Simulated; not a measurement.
# PBE0/cc-pVDZ run of GeSiH3ClO (SMILES [SiH3][O][Ge][Cl])

What is the energy change on altering one bond length of GeSiH3ClO at PBE0/cc-pVDZ? 

Program for the calculation: unnamed code.

125 further runs of the same task are left out: 125 set aside as unsound or not needed.

### Step 1. The structure to begin with

GeSiH3ClO has 7 atoms, charge 0, and is taken as a singlet. As SMILES, `[SiH3][O][Ge][Cl]`. The shape is that of a PBE0-D4/def2-TZVP optimisation. This is one conformer, not always the lowest.

Bond lengths: Si1–O2 1.655 Å, O2–Ge3 1.768 Å, Ge3–Cl4 2.210 Å, Si1–H5 1.484 Å, Si1–H6 1.484 Å, Si1–H7 1.484 Å. Angles: Si1–O2–Ge3 138.4°, O2–Ge3–Cl4 99.4°, O2–Si1–H5 107.2°, O2–Si1–H6 110.4°, O2–Si1–H7 110.5°, H5–Si1–H6 109.5°, H5–Si1–H7 109.5°, H6–Si1–H7 109.7°.

### Step 2. A single-point energy at PBE0/cc-pVDZ

The input, input.yaml:

```yaml
crystal:
  periodic: [false, false, false]
  atoms:
    - {symbol: Si, position_ang: [0.184400, 0.664200, -0.614200]}
    - {symbol: O, position_ang: [0.434500, -0.959500, -0.413800]}
    - {symbol: Ge, position_ang: [0.076600, -2.215900, 0.776900]}
    - {symbol: Cl, position_ang: [-0.991800, -0.995100, 2.277600]}
    - {symbol: H, position_ang: [0.795900, 1.045400, -1.911300]}
    - {symbol: H, position_ang: [-1.268900, 0.965100, -0.643300]}
    - {symbol: H, position_ang: [0.830700, 1.427800, 0.482400]}
basis:
  gaussian: {orbitals: cc-pVDZ}
hamiltonian: {xc: {name: PBE0}}
accuracy: high
output: {orbitals: {seedname: orbitals}}
```

The run is started by

```sh
$ dft run input.yaml --threads 1 --pin off --max-ram 3480MiB --events-out events.jsonl --progress --plain --runs-dir runs
```

The log of the run:

```text
Warning: RAYON_NUM_THREADS=1 ignored (pool sized by the plan → 1); use --threads N
Functional definition: PBE0
  name "PBE0"
  parameter a = 0.25
  parameter kappa = 0.804
  parameter beta = 0.06672455060314922
  exchange = (1 - a)*pbe_x(kappa = kappa, mu = beta*pi^2/3) + a*exact_x
  correlation = pbe_c(beta = beta)
2087 factors; integrals over basis functions are off by at most 4.4e-9 eV
mean field evaluation 1: about -78994.6378 eV, gradient 5.0e1 eV
mean field evaluation 2: about -78967.9500 eV, gradient 1.2e2 eV
mean field evaluation 4: about -78999.1523 eV, gradient 6.7e0 eV
mean field evaluation 8: about -78999.4047 eV, gradient 2.5e-1 eV
mean field evaluation 16: about -78999.4048 eV, gradient 1.1e-5 eV
mean field -78999.40483207 eV, -2903.1745798587 hartree, gradient 2.4e-8 eV, S^2 0.000000; 0 other end points of the search recorded, 0 dependent functions left out
reference -78999.40483453 eV, -2903.1745799492 hartree; 37, 37 occupied and 55, 55 virtual orbitals, 2087 factors
Total energy: -78999.40483453 eV, -2903.1745799492 hartree
```

Run time: 14 s. Hardware: 1 thread of Arm Neoverse V1, shared host; peak memory 0.38 GiB.

### Step 3. The distorted shape, same level

The input, molecule.yaml:

```yaml
crystal:
  periodic: [false, false, false]
  atoms:
    - {symbol: Si, position_ang: [-0.549401, 0.206760, 0.942321]}
    - {symbol: O, position_ang: [-0.299301, -1.416940, 1.142721]}
    - {symbol: Ge, position_ang: [-0.657201, -2.673340, 2.333421]}
    - {symbol: Cl, position_ang: [-1.725601, -1.452540, 3.834121]}
    - {symbol: H, position_ang: [0.795900, 1.045400, -1.911300]}
    - {symbol: H, position_ang: [-2.002701, 0.507660, 0.913221]}
    - {symbol: H, position_ang: [0.096899, 0.970360, 2.038921]}
basis:
  gaussian: {orbitals: cc-pVDZ}
magnetization: {spin_polarized: false}
hamiltonian: {xc: pbe0}
accuracy: high
output: {orbitals: {seedname: orbitals}}
```

The run is started by

```sh
$ dft run molecule.yaml --threads 1 --pin off --max-ram 3480MiB --events-out events.jsonl --progress --plain --runs-dir runs
```

The log of the run:

```text
Warning: RAYON_NUM_THREADS=1 ignored (pool sized by the plan → 1); use --threads N
[... 7 set-up lines as earlier in the session ...]
2039 factors; integrals over basis functions are off by at most 4.5e-9 eV
mean field evaluation 1: about -78989.7849 eV, gradient 4.9e1 eV
mean field evaluation 2: about -78969.4859 eV, gradient 1.1e2 eV
mean field evaluation 4: about -78994.5071 eV, gradient 7.8e0 eV
mean field evaluation 8: about -78994.9016 eV, gradient 8.2e-1 eV
mean field evaluation 16: about -78994.9044 eV, gradient 5.5e-5 eV
mean field -78994.90442379 eV, -2903.0091929049 hartree, gradient 7.1e-8 eV, S^2 0.000000; 0 other end points of the search recorded, 0 dependent functions left out
reference -78994.90442653 eV, -2903.0091930058 hartree; 37, 37 occupied and 55, 55 virtual orbitals, 2039 factors
Total energy: -78994.90442653 eV, -2903.0091930058 hartree
```

Wall time 13 s (1 thread of Arm Neoverse V1, shared host); peak memory 0.37 GiB.

### Step 4. What came out

At PBE0/cc-pVDZ:

```
                                                          quantity           value
                                         first shape: total energy  -2903.17458 Eh
                                          first shape: HOMO energy        -8.09 eV
                                          first shape: LUMO energy        -2.49 eV
                                        first shape: HOMO–LUMO gap         5.59 eV
                                     distorted shape: total energy  -2903.00919 Eh
                                      distorted shape: HOMO energy        -6.23 eV
                                      distorted shape: LUMO energy        -3.44 eV
                                    distorted shape: HOMO–LUMO gap         2.79 eV
energy change with the Si1–H5 bond stretched from 1.484 to 3.264 Å        4.500 eV
```

In words: One bond (distorted shape) is far stretched, which a spin-restricted single reference describes badly; a broken-symmetry solution may lie lower. With the Si1–H5 bond stretched from 1.484 to 3.264 Å the energy rises by 4.50 eV (434 kJ/mol). The first shape isn't relaxed at this level, so the change isn't measured from a minimum. A restricted reference can't describe the breaking bond well at this length.
